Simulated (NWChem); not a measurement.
2,6-lutidine (C₇H₉N); SMILES Cc1cccc(C)n1

```xyz
17

C      2.4173     0.0000    -1.0882
C      1.1556     0.0000    -0.2738
C      1.1984     0.0000     1.1261
C      0.0000     0.0000     1.8315
C     -1.1984     0.0000     1.1261
C     -1.1556     0.0000    -0.2738
C     -2.4173     0.0000    -1.0882
N      0.0000     0.0000    -0.9427
H      3.0335    -0.8866    -0.8697
H      3.0335     0.8866    -0.8697
H      2.1624     0.0000    -2.1552
H      2.1582     0.0000     1.6482
H      0.0000     0.0000     2.9249
H     -2.1582     0.0000     1.6482
H     -2.1624     0.0000    -2.1552
H     -3.0335    -0.8866    -0.8697
H     -3.0335     0.8866    -0.8697
```
Atoms are numbered in this order, from 1.

All runs: NWChem. Pople sets run with spherical d functions. The geometry was optimised at PBE0/def2-SVP. Not confirmed as a minimum by frequencies. B3LYP is NWChem's, with the RPA form of VWN correlation. GIAO values for the isolated, static molecule; σ is the absolute isotropic shielding, δ = σ(reference) − σ with the isolated reference molecule computed at the same levels (13C: tetramethylsilane, 1H: tetramethylsilane, 15N: ammonia).

For level LDA (Slater exchange, VWN5)/pcSseg-1:

| Quantity | Value |
|---|---|
| δ C2 (ppm) | 165.4 |
| δ C3 (ppm) | 127.6 |
| δ C4 (ppm) | 143.0 |
| δ N8 (ppm) | 370.5 |
| δ H9 (rotor mean) (ppm) | 2.57 |
| δ H12 (ppm) | 6.99 |
| δ H13 (ppm) | 7.49 |

Question: What are these values for level B3LYP/6-31G*?

Answer: 
| Quantity | Result |
|---|---|
| δ C2 (ppm) | 149.2 |
| δ C3 (ppm) | 113.2 |
| δ C4 (ppm) | 127.2 |
| δ N8 (ppm) | 311.4 |
| δ H9 (rotor mean) (ppm) | 2.39 |
| δ H12 (ppm) | 6.74 |
| δ H13 (ppm) | 7.22 |
